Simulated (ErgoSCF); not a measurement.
# NiF2 (SMILES [F][Ni][F]): a chain of runs

We compute a series of 8 runs (UBP86/STO-3G, UBP86/3-21G, UBP86/6-31G, UBP86/6-31G*, UBP86/6-31G**, UHF/6-31G*) of NiF2. 

The calculation is run with ErgoSCF 3.8.

## Step 1: Starting point

The species is NiF2 (3 atoms), meant as a triplet with charge 0. As SMILES, `[F][Ni][F]`. The shape comes from GFN2-xTB, which is rough for such elements, and wasn't checked as a minimum.

Bond lengths: Ni1–F2 1.677 Å, Ni1–F3 1.676 Å. Angles: F2–Ni1–F3 180.0°.

## Step 2: The energy at UBP86/STO-3G (run 1)

input.xyz

```xyz
3

Ni    -0.000240    -0.000140    -0.000300
F     -0.016850    -0.020920     1.676500
F      0.017090     0.021060    -1.676210
```

input.ego

```
set_nthreads("env")
molecule "input.xyz"
scf.use_diagonalization = 1
spin_polarization = 2
basis = "STO-3G"
scf.max_number_of_iterations = 70
tmpdir = "."
scf.convergence_threshold = 1e-06
charge = 0
scf.output_mulliken_pop = 1
run "BP86"
```

The basis set STO-3G is read from a file made from the Basis Set Exchange's data (not shown).

Command:

```bash
$ ergo input.ego
```

Log:

```text
[...]
INDF Weighted mixed functional:
[...]
INSC Energy   1 =      -1610.97367293169
[...]
INDE E_LUMO =          0.02709189396
[...]
INSC Energy  48 =      -1688.33425353443  ( diff     -0.000000000114596 )
[...]
RESC CONVERGED after  48 iterations.
RESC FINAL ENERGY:      -1688.33425353443
RESC FINAL <S2> =          2.02844618127
[...]
INSC SCF: dipole_moment_x [atomic units] =       0.00022245
INSC SCF: dipole_moment_y [atomic units] =       0.00013431
INSC SCF: dipole_moment_z [atomic units] =      -0.00045247
[...]
```

Wall time 8.4 s (1 thread of Arm Neoverse V1, shared host); peak memory 0.26 GiB.

## Step 3: The energy at UBP86/3-21G (run 2)

input.xyz is that of step 2.

input.ego, as its differences from that of step 2:

```diff
@@ -4,3 +4,3 @@
 spin_polarization = 2
-basis = "STO-3G"
+basis = "3-21G"
 scf.max_number_of_iterations = 70
```

The basis set 3-21G is read from a file made from the Basis Set Exchange's data (not shown).

Command:

```bash
$ ergo input.ego
```

Log:

```text
INMA ERGO version 3.8
[... 6 lines left out ...]
INMA  convergence_threshold := 1e-06
[... 32 lines left out ...]
INSC nuclearEnergy, energy_2el, energy = 171.860767, 1076.979516, -1624.884111
[... 37 lines left out ...]
INSC nuclearEnergy, energy_2el, energy = 171.860767, 695.782606, -1682.224573
[... 39 lines left out ...]
INSC nuclearEnergy, energy_2el, energy = 171.860767, 850.704787, -1699.257020
[... 38 lines left out ...]
INSC nuclearEnergy, energy_2el, energy = 171.860767, 834.359454, -1699.726690
[... 37 lines left out ...]
INSC nuclearEnergy, energy_2el, energy = 171.860767, 834.444278, -1699.727122
[... 38 lines left out ...]
INSC nuclearEnergy, energy_2el, energy = 171.860767, 834.476324, -1699.727469
[... 36 lines left out ...]
INSC nuclearEnergy, energy_2el, energy = 171.860767, 833.971855, -1699.727676
[... 6 lines left out ...]
INSC SCF: dipole_moment_z [atomic units] =      -0.00640659
[... 8 lines left out ...]
INSC Sum of Mulliken atomic spin densities:       2.0000000
```

Run time: 15 s. Hardware: 1 thread of Arm Neoverse V1, shared host; peak memory 0.26 GiB.

The iterations ended before the threshold was met.

## Step 4: A single-point energy at UBP86/6-31G (run 3)

input.xyz is that of step 3.

input.ego, as its differences from that of step 3:

```diff
@@ -4,3 +4,3 @@
 spin_polarization = 2
-basis = "3-21G"
+basis = "6-31G"
 scf.max_number_of_iterations = 70
```

The basis set 6-31G is read from a file made from the Basis Set Exchange's data (not shown).

Command:

```bash
$ ergo input.ego
```

Log:

```text
[...]
INDF Weighted mixed functional:
[...]
INSC Energy   1 =      -1186.68021396700
[...]
INDE E_LUMO =         -0.20448564580
[...]
INSC Energy  50 =      -1708.00764333908  ( diff      0.000000248560127 )
[...]
RESC CONVERGED after  50 iterations.
RESC FINAL ENERGY:      -1708.00764333908
RESC FINAL <S2> =          2.00309229023
[...]
INSC SCF: dipole_moment_x [atomic units] =      -0.00044235
INSC SCF: dipole_moment_y [atomic units] =      -0.00025388
INSC SCF: dipole_moment_z [atomic units] =      -0.00118357
[...]
```

It took 21 s on 1 thread of Arm Neoverse V1, shared host; peak memory 0.26 GiB.

Runs 4 to 7 aren't shown in full; the table further down has their settings and results.

## Step 5: A single-point energy at UHF/6-31G(d) (spherical functions, sparse threshold 1e-10) (run 8)

input.xyz is that of step 4.

input.ego

```
set_nthreads("env")
molecule "input.xyz"
scf.output_mulliken_pop = 1
spin_polarization = 2
basis = "6-31G*"
scf.max_number_of_iterations = 70
tmpdir = "."
mat.sparse_threshold = 1e-10
charge = 0
run "HF"
```

The basis set 6-31G* is read from a file made from the Basis Set Exchange's data (not shown).

Command:

```bash
$ ergo input.ego
```

Log:

```text
[...]
INSC SCF_general constructor, number of basis functions: 62
[...]
INSC Energy   1 =       -930.64771679081
[...]
ERDE Error in purification: Puri->info.converged() returned false.
ERDE get_dens_from_fock  (GetDensFromFock class) : error while getting density matrix; trying with diagonalization instead.
[...]
INDE PURIFICATION CONVERGED after 42 iterations
[...]
INDE PURIFICATION CONVERGED after 40 iterations
[...]
INDE PURIFICATION CONVERGED after 30 iterations
[...]
INDE E(LUMO) - E(HOMO) <=          0.64467870069 =         17.54260121279 eV
[...]
INSC Energy  31 =      -1705.56350284752  ( diff     -0.000000000003638 )
[...]
RESC CONVERGED after  31 iterations.
RESC FINAL ENERGY:      -1705.56350284752
RESC FINAL <S2> =          2.00478598711
[...]
INSC SCF: dipole_moment_x [atomic units] =      -0.00085837
INSC SCF: dipole_moment_y [atomic units] =      -0.00049736
INSC SCF: dipole_moment_z [atomic units] =      -0.00157438
[...]
```

Run time: 80 s. Hardware: 1 thread of Arm Neoverse V1, shared host; peak memory 0.26 GiB.

## Step 6: Overview of the runs

| run | level | solver | integration grid | SCF convergence threshold | energy (Eh) | dipole moment (D) | ⟨S²⟩ | wall time |
| --- | --- | --- | --- | --- | --- | --- | --- | --- |
| 1 | UBP86/STO-3G | diagonalisation | Turbo | 1e-06 | -1688.334254 | 0.00 | 2.028 | 8.4 s |
| 2 | UBP86/3-21G | diagonalisation | Turbo | 1e-06 | not converged | – | – | 15 s |
| 3 | UBP86/6-31G | diagonalisation | Turbo | 1e-06 | -1708.007643 | 0.00 | 2.003 | 21 s |
| 4 | UBP86/6-31G* (spherical functions) | diagonalisation | Turbo | 1e-06 | not converged | – | – | 69 s |
| 5 | UBP86/6-31G** (spherical functions) | diagonalisation | Turbo | 1e-06 | not converged | – | – | 69 s |
| 6 | UHF/6-31G* (spherical functions, sparse threshold 1e-06) | purification | – | – | -1705.563503 | 0.00 | 2.005 | 77 s |
| 7 | UHF/6-31G* (spherical functions, sparse threshold 1e-08) | purification | – | – | -1705.563503 | 0.00 | 2.005 | 80 s |
| 8 | UHF/6-31G* (spherical functions, sparse threshold 1e-10) | purification | – | – | -1705.563503 | 0.00 | 2.005 | 80 s |

## Step 7: Summary of results

| quantity | value |
| --- | --- |
| run 8, UHF/6-31G*: total energy | -1705.56350 Eh |
| run 8, UHF/6-31G*: dipole moment | 0.00 D |
| run 8, UHF/6-31G*: ⟨S²⟩ | 2.005 |

In words: In run 1 the basis is minimal, so dipoles, gaps and forces are rough. All runs together took 7 min, the longest 80 s. 3 of the 8 runs gave no usable result.
